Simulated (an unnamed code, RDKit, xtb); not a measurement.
# Isomers of C5H6Cl2O2, a sample narrowed down, part 2 of 2

Which of a sample of isomers of C5H6Cl2O2 is the most stable in the gas at 298.15 K, and what are its properties? The sample is small against all isomers, and the most stable one of this formula need not be in it.

xtb, the unnamed code and PySCF; isolated molecules. Earlier steps stand in the parts before.

### 10 c642a at MP2/def2-TZVPP

Contents of input.yaml:

```yaml
crystal:
  periodic: [false, false, false]
  atoms:
    - {symbol: C, position_ang: [-1.495286, 0.152934, -0.960690]}
    - {symbol: C, position_ang: [-0.592000, 1.337471, -0.784373]}
    - {symbol: C, position_ang: [0.780828, 0.981525, -0.231714]}
    - {symbol: C, position_ang: [1.639904, 0.131633, -1.157156]}
    - {symbol: C, position_ang: [2.043126, 0.835537, -2.418931]}
    - {symbol: Cl, position_ang: [-3.096075, 0.623508, -1.601963]}
    - {symbol: Cl, position_ang: [3.056722, -0.199373, -3.466204]}
    - {symbol: O, position_ang: [-1.247610, -0.981469, -0.724006]}
    - {symbol: O, position_ang: [1.763742, 1.939429, -2.746953]}
    - {symbol: H, position_ang: [-0.520669, 1.858327, -1.753022]}
    - {symbol: H, position_ang: [-1.119319, 2.042066, -0.120543]}
    - {symbol: H, position_ang: [1.310226, 1.918598, -0.001846]}
    - {symbol: H, position_ang: [0.661445, 0.438712, 0.718189]}
    - {symbol: H, position_ang: [2.571022, -0.184774, -0.659065]}
    - {symbol: H, position_ang: [1.134360, -0.806631, -1.437773]}
basis:
  gaussian: {orbitals: def2-TZVPP}
correlation: {method: mp2, frozen_orbitals: {O: 1, C: 1, H: 0, Cl: 5}}
magnetization: {spin_polarized: false, initial_magnetization: 0}
total_charge: 0
```

Command:

```sh
$ dft run input.yaml --threads 4 --pin off --max-ram 7830MiB --events-out events.jsonl --progress --plain --runs-dir runs
```

The log of the run:

```text
Warning: RAYON_NUM_THREADS=4 ignored (pool sized by the plan → 4); use --threads N
Functional definition: HF
  name "HF"
  exchange = exact_x
  correlation = 0
2346 factors; integrals over basis functions are off by at most 9.1e-4 eV
mean field evaluation 1: about -34325.9114 eV, gradient 5.6e1 eV
mean field evaluation 2: about -34326.3886 eV, gradient 5.7e1 eV
mean field evaluation 4: about -34333.3299 eV, gradient 6.4e0 eV
mean field evaluation 8: about -34333.5130 eV, gradient 8.2e-1 eV
mean field evaluation 16: about -34333.5192 eV, gradient 2.0e-6 eV
mean field -34333.51924906 eV, -1261.7335603079 hartree, gradient 2.0e-6 eV, S^2 0.000000; 0 other end points of the search recorded, 0 dependent functions left out
17 core orbitals not correlated: weight in the atoms' cores, before any rotation towards them, 1.000 or more for the frozen orbitals, at most 0.000 for the correlated occupied ones
reference -34333.51924906 eV, -1261.7335603079 hartree; 26, 26 occupied and 342, 342 virtual orbitals, 2346 factors
second order -45.07669400 eV of doubles, -0.00000000 eV of singles
Total energy: -34378.59594306 eV, -1263.3900982581 hartree
```

Wall time 16 s (4 threads of Arm Neoverse V1, shared host); peak memory 1.6 GiB.

### 11 c708a at CCSD(T)/def2-SVP

Contents of input.yaml:

```yaml
crystal:
  periodic: [false, false, false]
  atoms:
    - {symbol: C, position_ang: [-0.605673, -0.798278, 0.106931]}
    - {symbol: C, position_ang: [0.592651, -0.260016, -0.679268]}
    - {symbol: C, position_ang: [1.760840, -1.249427, -0.664059]}
    - {symbol: C, position_ang: [1.045261, 1.056038, -0.049282]}
    - {symbol: C, position_ang: [0.170839, -0.016793, -2.127248]}
    - {symbol: Cl, position_ang: [2.271641, 1.898799, -1.034411]}
    - {symbol: Cl, position_ang: [-1.013059, 1.309735, -2.280304]}
    - {symbol: O, position_ang: [0.699709, 1.485858, 0.994864]}
    - {symbol: O, position_ang: [0.512702, -0.642100, -3.068781]}
    - {symbol: H, position_ang: [-0.307915, -0.971860, 1.149836]}
    - {symbol: H, position_ang: [-1.438785, -0.083901, 0.100865]}
    - {symbol: H, position_ang: [-0.943276, -1.749265, -0.328878]}
    - {symbol: H, position_ang: [1.441019, -2.196575, -1.119107]}
    - {symbol: H, position_ang: [2.075835, -1.441545, 0.371383]}
    - {symbol: H, position_ang: [2.615657, -0.864441, -1.234598]}
basis:
  gaussian: {orbitals: def2-SVP}
correlation: {method: ccsd_t, frozen_orbitals: {O: 1, C: 1, H: 0, Cl: 5}}
```

Command:

```sh
$ dft run input.yaml --threads 4 --pin off --max-ram 7830MiB --events-out events.jsonl --progress --plain --runs-dir runs
```

The log of the run, shortened:

```text
Warning: RAYON_NUM_THREADS=4 ignored (pool sized by the plan → 4); use --threads N
Functional definition: HF
  name "HF"
[...]
1617 factors; integrals over basis functions are off by at most 1.3e-3 eV
[...]
mean field -34313.80910210 eV, -1261.0092257669 hartree, gradient 2.5e-6 eV, S^2 0.000000; 0 other end points of the search recorded, 0 dependent functions left out
17 core orbitals not correlated: weight in the atoms' cores, before any rotation towards them, 1.000 or more for the frozen orbitals, at most 0.000 for the correlated occupied ones
reference -34313.80910210 eV, -1261.0092257669 hartree; 26, 26 occupied and 121, 121 virtual orbitals, 1617 factors
second order -35.96796107 eV of doubles, -0.00000000 eV of singles
cycle   1  -36.29274842 eV  change   -3.2e-1 eV  update   1.6e-1
[...]
cycle  10  -37.52967042 eV  change   -1.9e-5 eV  update   2.4e-5
perturbative correction -1.31147620 eV, -0.0481958614 hartree
Total energy: -34352.65024872 eV, -1262.4366115778 hartree
```

Run time: 80 s. Hardware: 4 threads of Arm Neoverse V1, shared host; peak memory 1.8 GiB.

For c080b the log finds that unrestricted Hartree-Fock orbitals lie lower, a sign to watch the closed-shell reference there.

### 12 The ranking

Energies in kcal/mol from c642a; G adds the thermal terms to the CCSD(T)/def2-SVP + MP2/def2-TZVPP - MP2/def2-SVP energy. The columns left of the relaxed level are at the tight-binding geometries.

| label | SMILES | spin | GFN2-xTB | HF/STO-3G | r2SCAN-D4/def2-SVP | PBE0-D3(BJ)/def2-SVP | HF/def2-SVP | MP2/def2-SVP | CCSD(T)/def2-SVP + MP2/def2-TZVPP - MP2/def2-SVP | G | share at equilibrium | T1 |
| --- | --- | --- | --- | --- | --- | --- | --- | --- | --- | --- | --- | --- |
| c642a | O=C(Cl)CCCC(=O)Cl | singlet | 0.0 | 0.0 | 0.0 | 0.0 | 0.0 | 0.0 | 0.0 | 0.0 | 76.6 % | 0.014 |
| c708a | CC(C)(C(=O)Cl)C(=O)Cl | singlet | 1.8 | 3.5 | 1.9 | 2.4 | 6.4 | -2.0 | 1.2 | 0.7 | 23.4 % | 0.014 |
| c080b | O=C(O)/C=C\[C@H](Cl)CCl | singlet | 15.4 | 24.5 | 17.2 | 14.8 | 8.9 | 15.8 | 10.0 | 8.9 | < 0.1 % | 0.013 |

Lowest found: c642a, `O=C(Cl)CCCC(=O)Cl`, a singlet. Bond lengths: C1–C2 1.500 Å, C2–C3 1.522 Å, C3–C4 1.522 Å, C4–C5 1.500 Å, C1–Cl6 1.788 Å, C5–Cl7 1.788 Å, C1–O8 1.185 Å, C5–O9 1.185 Å, C2–H10 1.102 Å, C2–H11 1.102 Å, C3–H12 1.101 Å, C3–H13 1.101 Å, C4–H14 1.102 Å, C4–H15 1.102 Å. Some angles: C1–C2–C3 113.6°, C2–C1–Cl6 111.9°, C2–C1–O8 127.3°, Cl6–C1–O8 120.7°, C2–C3–C4 114.8°, C3–C4–C5 113.6°, C4–C5–Cl7 111.9°, C4–C5–O9 127.3°, Cl7–C5–O9 120.7°, C1–C2–H10 108.0°.

```xyz
15

C    -1.4953    0.1529   -0.9607
C    -0.5920    1.3375   -0.7844
C     0.7808    0.9815   -0.2317
C     1.6399    0.1316   -1.1572
C     2.0431    0.8355   -2.4189
Cl   -3.0961    0.6235   -1.6020
Cl    3.0567   -0.1994   -3.4662
O    -1.2476   -0.9815   -0.7240
O     1.7637    1.9394   -2.7470
H    -0.5207    1.8583   -1.7530
H    -1.1193    2.0421   -0.1205
H     1.3102    1.9186   -0.0018
H     0.6614    0.4387    0.7182
H     2.5710   -0.1848   -0.6591
H     1.1344   -0.8066   -1.4378
```

### 13 Summary of results

The summary covers parts 1 to 2.

```
                                 quantity                                                                     value
                   lowest structure found                                                O=C(Cl)CCCC(=O)Cl, singlet
                            next finalist                  CC(C)(C(=O)Cl)C(=O)Cl, singlet, 0.7 kcal/mol higher in G
share at equilibrium, among the finalists                                                                    76.6 %
                                   funnel  43 starts, 41 minima at GFN2-xTB, 18 screening runs, 3 relaxed, 3 ranked
```

**Reading.** The search ends on `O=C(Cl)CCCC(=O)Cl`. Its margin of 0.7 kcal/mol is inside the likely error of CCSD(T)/def2-SVP + MP2/def2-TZVPP - MP2/def2-SVP with harmonic terms (about 1.5 kcal/mol), so the order of the first two is not settled. GFN2-xTB, HF/STO-3G, r2SCAN-D4/def2-SVP, PBE0-D3(BJ)/def2-SVP and HF/def2-SVP already put its bonding pattern lowest among the structures in one piece; MP2/def2-SVP favours the singlet CC(C)(C(=O)Cl)C(=O)Cl. 19 minima inside the window were never screened. The search is not exhaustive (a finite list of starts, one conformer a finalist), so a lower isomer can't be ruled out. Only 14 drawn patterns were tried, so whole families of isomers are missing, and the result ranks this sample alone.
